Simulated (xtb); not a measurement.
# GFN0-xTB run of CH4Cl2GaN (SMILES C[NH][Ga]([Cl])[Cl]), part 2 of 2

xtb 6.7.1. Earlier steps stand in the parts before.

## Step 3: The triplet at the same level

Input file xtb.inp:

```
$chrg 0
$spin 2
$end
```

Input file in.coord:

```
$coord angs
    -0.3093700    -1.2068500     0.5470300  C
     0.0907800     0.1988400     0.5840500  N
     0.2765800     1.3240400    -0.8687700  Ga
    -0.4631800     0.7465900    -2.7298900  Cl
     1.0586200     3.2283800    -0.5448200  Cl
    -1.0304700    -1.4113900     1.3444500  H
     0.5413400    -1.8859700     0.6617900  H
    -0.7908400    -1.4122300    -0.4113200  H
     0.6265300     0.4185900     1.4174800  H
$end
```

Command:

```bash
$ xtb in.coord --gfn 0 --json --grad --input xtb.inp > run.log
```

Standard output:

```text
* xtb version 6.7.1
   ID    Z sym.   atoms
    1    6 C      1
    2    7 N      2
    3   31 Ga     3
    4   17 Cl     4, 5
    5    1 H      6-9

           -------------------------------------------------
          |                Calculation Setup                |
           -------------------------------------------------

          program call               : xtb in.coord --gfn 0 --json --grad --input xtb.inp
          coordinate file            : in.coord
          omp threads                :                     1

           -------------------------------------------------
          |                 G F N 0 - x T B                 |
           -------------------------------------------------

      * Hamiltonian:
        H0-scaling (s, p, d)           2.000000    2.486800    2.270000
        zeta-weighting                 1.000000
      * Dispersion:
        s8                             2.850000
        a1                             0.800000
        a2                             4.600000
        s9                             0.000000
      * Repulsion:
        kExp                           1.500000
        rExp                           1.000000
      * Coulomb:
        alpha                          0.000000
        third order                    atomic
        anisotropic                    false
      * Polar bond correction:
        rad-shift                      0.053700
        strength                      -0.012900
        en-exp                         3.484700
        en-scale                       0.509700

          ...................................................
          :                      SETUP                      :
          :.................................................:
          :  # basis functions                  46          :
          :  # atomic orbitals                  43          :
          :  # shells                           21          :
          :  # electrons                        30          :
          :  electronic temp.          300.0000000     K    :
          :  accuracy                    1.0000000          :
          :  -> integral cutoff          0.2500000E+02      :
          :  -> integral neglect         0.1000000E-07      :
          ...................................................
  Checking positiv definite overlap ...  done.

         #    Occupation            Energy/Eh            Energy/eV
      -------------------------------------------------------------
         1        2.0000           -0.9758920             -26.5554
       ...           ...                  ...                  ...
        10        2.0000           -0.4592440             -12.4967
        11        2.0000           -0.4570085             -12.4358
        12        2.0000           -0.4567772             -12.4295
        13        2.0000           -0.4536879             -12.3455
        14        2.0000           -0.4479264             -12.1887
        15        1.0000           -0.4275700             -11.6348
        16        1.0000           -0.2537815              -6.9057 (HOMO)
        17                         -0.1686997              -4.5906 (LUMO)
        18                         -0.1371253              -3.7314
        19                         -0.1110689              -3.0223
        20                         -0.0936888              -2.5494
        21                         -0.0897315              -2.4417
       ...                                ...                  ...
        43                          1.6565840              45.0779
      -------------------------------------------------------------
                  HL-Gap            0.0850818 Eh            2.3152 eV
             Fermi-level            0.0000000 Eh            0.0000 eV

 EHT (total)                   0 d,  0 h,  0 min,  0.002 sec
 EHT setup                      ...        0 min,  0.000 sec (  2.481%)
 Coordination number            ...        0 min,  0.000 sec (  0.751%)
 EEQ model density              ...        0 min,  0.000 sec (  0.958%)
 D4 Dispersion                  ...        0 min,  0.000 sec (  3.065%)
 Integral evaluation            ...        0 min,  0.001 sec ( 30.507%)
 Cholesky factorization         ...        0 min,  0.000 sec (  1.159%)
 Zeroth order Hamiltonian       ...        0 min,  0.000 sec ( 10.966%)
 Gradient calculation           ...        0 min,  0.001 sec ( 46.912%)

         :::::::::::::::::::::::::::::::::::::::::::::::::::::
         ::                     SUMMARY                     ::
         :::::::::::::::::::::::::::::::::::::::::::::::::::::
         :: total energy             -16.978039345677 Eh    ::
         :: gradient norm              0.112626420682 Eh/a0 ::
         :: HOMO-LUMO gap              2.315194485941 eV    ::
         ::.................................................::
         :: H0 energy                -16.936303404532 Eh    ::
         :: repulsion energy           0.097328669799 Eh    ::
         :: electrostat energy        -0.123564709708 Eh    ::
         :: -> Gsolv                   0.000000000000 Eh    ::
         ::    -> Gsasa                0.000000000000 Eh    ::
         ::    -> Gshift               0.000000000000 Eh    ::
         :: dispersion energy         -0.002646972190 Eh    ::
         :: short-range corr.         -0.012852929047 Eh    ::
         :: add. restraining           0.000000000000 Eh    ::
         :: total charge              -0.000000000000 e     ::
         :::::::::::::::::::::::::::::::::::::::::::::::::::::

           -------------------------------------------------
          |                Property Printout                |
           -------------------------------------------------

    * Orbital Energies and Occupations

         #    Occupation            Energy/Eh            Energy/eV
      -------------------------------------------------------------
         1        2.0000           -0.9758920             -26.5554
       ...           ...                  ...                  ...
         4        2.0000           -0.6203784             -16.8814
         5        2.0000           -0.5599255             -15.2363
         6        2.0000           -0.5400086             -14.6944
         7        2.0000           -0.5274967             -14.3539
         8        2.0000           -0.4971586             -13.5284
         9        2.0000           -0.4682339             -12.7413
        10        2.0000           -0.4592440             -12.4967
        11        2.0000           -0.4570085             -12.4358
        12        2.0000           -0.4567772             -12.4295
        13        2.0000           -0.4536879             -12.3455
        14        2.0000           -0.4479264             -12.1887
        15        1.0000           -0.4275700             -11.6348
        16        1.0000           -0.2537815              -6.9057 (HOMO)
        17                         -0.1686997              -4.5906 (LUMO)
        18                         -0.1371253              -3.7314
        19                         -0.1110689              -3.0223
        20                         -0.0936888              -2.5494
        21                         -0.0897315              -2.4417
        22                         -0.0679918              -1.8502
        23                         -0.0649914              -1.7685
        24                         -0.0637077              -1.7336
        25                         -0.0636474              -1.7319
        26                         -0.0632085              -1.7200
        27                         -0.0631463              -1.7183
       ...                                ...                  ...
        43                          1.6565840              45.0779
      -------------------------------------------------------------
                  HL-Gap            0.0850818 Eh            2.3152 eV
             Fermi-level            0.0000000 Eh            0.0000 eV

     #   Z          covCN         q      C6AA      α(0)
     1   6 C        3.700     0.026    22.677     6.889
     2   7 N        2.573    -0.841    43.274     9.848
     3  31 Ga       2.415     0.785   232.808    33.413
     4  17 Cl       0.793    -0.278   105.859    15.727
     5  17 Cl       0.793    -0.278   105.838    15.725
     6   1 H        0.924     0.087     1.905     2.158
     7   1 H        0.924     0.072     2.064     2.247
     8   1 H        0.924     0.094     1.843     2.123
     9   1 H        0.861     0.333     0.622     1.235

 Mol. C6AA /au·bohr⁶  :       2663.348385
 Mol. C8AA /au·bohr⁸  :     132547.483972
 Mol. α(0) /au        :         89.364538

Wiberg/Mayer (AO) data.
largest (>0.10) Wiberg bond orders for each atom

 ---------------------------------------------------------------------------
     #   Z sym  total        # sym  WBO       # sym  WBO       # sym  WBO
 ---------------------------------------------------------------------------
     1   6 C    3.946 --     2 N    1.093     8 H    0.977     7 H    0.934
                             6 H    0.920
     2   7 N    2.655 --     1 C    1.093     9 H    0.970     3 Ga   0.437
     3  31 Ga   1.880 --     5 Cl   0.702     4 Cl   0.701     2 N    0.437
     4  17 Cl   0.765 --     3 Ga   0.701
     5  17 Cl   0.762 --     3 Ga   0.702
     6   1 H    0.986 --     1 C    0.920
     7   1 H    0.985 --     1 C    0.934
     8   1 H    0.988 --     1 C    0.977
     9   1 H    0.996 --     2 N    0.970
 ---------------------------------------------------------------------------

Topologies differ in total number of bonds
Writing topology from bond orders to xtbtopo.mol

 dipole moment from electron density (au)
     X       Y       Z
  -0.2370  -2.8904   3.0690  total (Debye):   10.732

           -------------------------------------------------
          | TOTAL ENERGY              -16.978039345677 Eh   |
          | GRADIENT NORM               0.112626420682 Eh/α |
          | HOMO-LUMO GAP               2.315194485941 eV   |
           -------------------------------------------------

------------------------------------------------------------------------
------------------------------------------------------------------------
 total:
 * wall-time:     0 d,  0 h,  0 min,  0.009 sec
 *  cpu-time:     0 d,  0 h,  0 min,  0.009 sec
 * ratio c/w:     1.000 speedup
 SCF:
 * wall-time:     0 d,  0 h,  0 min,  0.002 sec
 *  cpu-time:     0 d,  0 h,  0 min,  0.002 sec
 * ratio c/w:     1.000 speedup
```

Standard error:

```text
normal termination of xtb
```

Wall time 0.025 s (1 thread of Intel Xeon 6975P-C (Granite Rapids), shared host).

## Step 4: What came out

This closing draws on all 2 parts.

At GFN0-xTB:

| quantity | value |
| --- | --- |
| singlet: total energy | -17.15183 Eh |
| singlet: dipole moment | 1.62 D |
| singlet: HOMO energy | -11.63 eV |
| singlet: LUMO energy | -6.91 eV |
| singlet: HOMO–LUMO gap | 4.73 eV |
| singlet: dispersion energy | -6.95 kJ/mol |
| singlet: largest force on an atom | 0.490 eV/Å |
| singlet: mean polarisability (D4 model) | 89.4 bohr³ |
| triplet: total energy | -16.97804 Eh |
| triplet: dipole moment | 10.73 D |
| triplet: HOMO energy (partly filled) | -6.91 eV |
| triplet: LUMO energy | -4.59 eV |
| triplet: dispersion energy | -6.95 kJ/mol |
| triplet: largest force on an atom | 3.939 eV/Å |
| triplet: mean polarisability (D4 model) | 89.4 bohr³ |
| vertical energy of the triplet above the singlet | 4.729 eV |

**Reading.** The method runs without spin polarisation, so open shells lack the exchange term that lowers high spin: such gaps come out too high and can have the wrong sign. The largest force (singlet) is 0.49 eV/Å: the shape isn't a stationary point for this species at this level. At this shape the triplet lies 4.73 eV (109 kcal/mol) above the singlet.
